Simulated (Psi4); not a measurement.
# PBE0/6-31G(d) (spherical functions, sweep point 3) run of BClF2 (chlorodifluoroborane)

What is the vertical singlet–triplet gap of BClF2 (chlorodifluoroborane) at PBE0/6-31G* (spherical functions, sweep point 3)? The job is set up through a Python script.

The calculation is run with Psi4 1.11.

### 1 Starting point

BClF2: 4 atoms, total charge 0, spin state singlet. As SMILES, `FB(F)Cl`. The coordinates come from a PBE0-D4/def2-TZVP relaxation.

Bond lengths: F1–B2 1.310 Å, B2–F3 1.310 Å, B2–Cl4 1.740 Å. Angles: F1–B2–F3 119.0°, F1–B2–Cl4 120.5°, F3–B2–Cl4 120.5°.

### 2 A single-point energy at PBE0/6-31G(d) (spherical functions, sweep point 3)

Contents of bclf2.py:

```python
import psi4

psi4.set_memory('1600 MB')
psi4.set_num_threads(1)
psi4.set_output_file('run.log', False)

m = psi4.geometry("""
0 1
F     -0.32824543    -2.37028348    -1.03235738
B     -0.12680062    -0.07804569    -0.11716302
F     -1.91164695     1.56866166    -0.60036599
Cl     2.47157280     0.76590600     1.71152495
units bohr
symmetry c1
""")

options = {'reference': 'rks', 'puream': True, 'scf_type': 'pk', 'dft_radial_points': 99, 'dft_spherical_points': 590}
psi4.set_options(options)

e = psi4.energy("pbe0/6-31G*")
print('E =', round(e, 9))
for k, v in sorted(psi4.core.scalar_variables().items()):
    print(f'{k:45s} {v:18.10f}')
```

On the command line:

```sh
$ python bclf2.py
```

run.log, cut to the lines that bear on the results:

```text
[...]
  Running in c1 symmetry.
[...]
  Nuclear repulsion =  142.136300707000061
[...]
  Multiplicity = 1
[...]
  Nalpha       = 20
  Nbeta        = 20
[...]
    Number of basis functions: 60
[...]
   @RKS iter   1:  -684.44347885591526   -2.61679e-01   6.65802e-03 ADIIS/DIIS
[...]
   @RKS iter   7:  -684.49623080991125   -6.28138e-08   4.78490e-07 DIIS
[...]
    Orbital Energies [Eh]
    ---------------------
    Doubly Occupied:
       1A   -101.717376     2A    -24.817429     3A    -24.817371
       4A     -9.550387     5A     -7.283269     6A     -7.277625
       7A     -7.276072     8A     -6.941738     9A     -1.291865
      10A     -1.263354    11A     -0.886139    12A     -0.614548
      13A     -0.573584    14A     -0.538726    15A     -0.529362
      16A     -0.468151    17A     -0.456801    18A     -0.434767
      19A     -0.371915    20A     -0.357757
[...]
  @RKS Final Energy:  -684.49623080991125
   => Energetics <=
    Nuclear Repulsion Energy =            142.1363007070000606
    One-Electron Energy =               -1229.8974356441765394
    Two-Electron Energy =                 443.3374352399764007
    DFT Exchange-Correlation Energy =     -40.0725311127112818
    Empirical Dispersion Energy =           0.0000000000000000
    VV10 Nonlocal Energy =                  0.0000000000000000
    Total Energy =                       -684.4962308099112533
[...]
 Multipole Moments:
 ------------------------------------------------------------------------------------
     Multipole            Electronic (a.u.)      Nuclear  (a.u.)        Total (a.u.)
 ------------------------------------------------------------------------------------
 L = 1.  Multiply by 2.5417464519 to convert [e a0] to [Debye]
 Dipole X            :         -1.0375083            0.9901965           -0.0473118
 Dipole Y            :         -0.3367018            0.3216348           -0.0150670
 Dipole Z            :         -0.7300118            0.6969061           -0.0331056
 Magnitude           :                                                    0.0596775
[...]
```

On the terminal:

```text
E = -684.49623081
CURRENT ENERGY                                   -684.4962308099
CURRENT REFERENCE ENERGY                         -684.4962308099
DD SOLVATION ENERGY                                 0.0000000000
DFT FUNCTIONAL TOTAL ENERGY                      -684.4962308099
DFT TOTAL ENERGY                                 -684.4962308099
DFT VV10 ENERGY                                     0.0000000000
DFT XC ENERGY                                     -40.0725311127
GRID ELECTRONS ALPHA                               19.9999998112
GRID ELECTRONS BETA                                19.9999998112
GRID ELECTRONS TOTAL                               39.9999996223
NUCLEAR REPULSION ENERGY                          142.1363007070
ONE-ELECTRON ENERGY                             -1229.8974356442
PCM POLARIZATION ENERGY                             0.0000000000
PE ENERGY                                           0.0000000000
SCF ITERATION ENERGY                             -684.4962308099
SCF ITERATIONS                                      7.0000000000
SCF TOTAL ENERGY                                 -684.4962308099
TWO-ELECTRON ENERGY                               443.3374352400
XC GRID RADIAL POINTS                              99.0000000000
XC GRID SPHERICAL POINTS                          590.0000000000
XC GRID TOTAL POINTS                           219513.0000000000
```

Wall time 5.4 s (1 thread of Intel Xeon Platinum 8488C (Sapphire Rapids), shared host); peak memory 0.56 GiB.

### 3 The triplet

Contents of calc.py:

```python
import psi4

psi4.set_memory(1600000000)
psi4.set_num_threads(1)
psi4.set_output_file('output.dat', False)

molecule = psi4.geometry("""
0 3
F     -0.32824543    -2.37028348    -1.03235738
B     -0.12680062    -0.07804569    -0.11716302
F     -1.91164695     1.56866166    -0.60036599
Cl     2.47157280     0.76590600     1.71152495
units au
symmetry c1
""")

options = {'basis': '6-31G*', 'reference': 'uks', 'puream': True, 'scf_type': 'pk', 'dft_radial_points': 99, 'dft_spherical_points': 590, 'maxiter': 150}
psi4.set_options(options)

e = psi4.energy("PBE0")
print(f'total energy {e:.8f} hartree = {e * 27.211386:.5f} eV')
```

On the command line:

```sh
$ python calc.py
```

output.dat, cut to the lines that bear on the results:

```text
[...]
  Running in c1 symmetry.
[...]
  Nuclear repulsion =  142.136300707000061
[...]
  Multiplicity = 3
[...]
  Nalpha       = 21
  Nbeta        = 19
[...]
    Number of basis functions: 60
[...]
   @UKS iter   1:  -684.08464934499989    9.71501e-02   8.20504e-03 ADIIS/DIIS
[...]
   @UKS iter  12:  -684.19135920910185   -2.89140e-09   4.55280e-08 DIIS
[...]
   @S^2 Observed:                2.005691156E+00
[...]
    Orbital Energies [Eh]
    ---------------------
    Alpha Occupied:
       1A   -101.822276     2A    -24.782554     3A    -24.782537
       4A     -9.650067     5A     -7.391772     6A     -7.377362
       7A     -7.372344     8A     -6.825277     9A     -1.255439
      10A     -1.229042    11A     -0.966263    12A     -0.590339
      13A     -0.544085    14A     -0.543504    15A     -0.504655
      16A     -0.473866    17A     -0.446711    18A     -0.441064
      19A     -0.432986    20A     -0.427419    21A     -0.064353
    Alpha Virtual:
      22A      0.067284    23A      0.208509    24A      0.218477
      25A      0.321480    26A      0.388848    27A      0.392018
[...]
  @UKS Final Energy:  -684.19135920910185
   => Energetics <=
    Nuclear Repulsion Energy =            142.1363007070000606
    One-Electron Energy =               -1229.2764652086161732
    Two-Electron Energy =                 443.0099593885483955
    DFT Exchange-Correlation Energy =     -40.0611540960342296
    Empirical Dispersion Energy =           0.0000000000000000
    VV10 Nonlocal Energy =                  0.0000000000000000
    Total Energy =                       -684.1913592091018472
[...]
 Multipole Moments:
 ------------------------------------------------------------------------------------
     Multipole            Electronic (a.u.)      Nuclear  (a.u.)        Total (a.u.)
 ------------------------------------------------------------------------------------
 L = 1.  Multiply by 2.5417464519 to convert [e a0] to [Debye]
 Dipole X            :         -0.0555938            0.9901965            0.9346027
 Dipole Y            :         -0.0179669            0.3216348            0.3036679
 Dipole Z            :         -0.0393507            0.6969061            0.6575555
 Magnitude           :                                                    1.1824024
[...]
```

The script printed:

```text
total energy -684.19135921 hartree = -18617.79517 eV
```

It took 9.6 s on 1 thread of Intel Xeon Platinum 8488C (Sapphire Rapids), shared host; peak memory 0.56 GiB.

### 4 Results

At PBE0/6-31G* (spherical functions, sweep point 3):

| quantity | value |
| --- | --- |
| singlet: total energy | -684.49623 Eh |
| singlet: dipole moment | 0.15 D |
| singlet: HOMO energy | -9.74 eV |
| singlet: LUMO energy | 0.20 eV |
| singlet: HOMO–LUMO gap | 9.94 eV |
| triplet: total energy | -684.19136 Eh |
| triplet: dipole moment | 3.01 D |
| triplet: HOMO energy (highest over α and β) | -1.75 eV |
| triplet: ⟨S²⟩ | 2.006 |
| vertical energy of the triplet above the singlet | 8.296 eV |

**Reading.** At this shape the triplet lies 8.30 eV (191 kcal/mol) above the singlet.
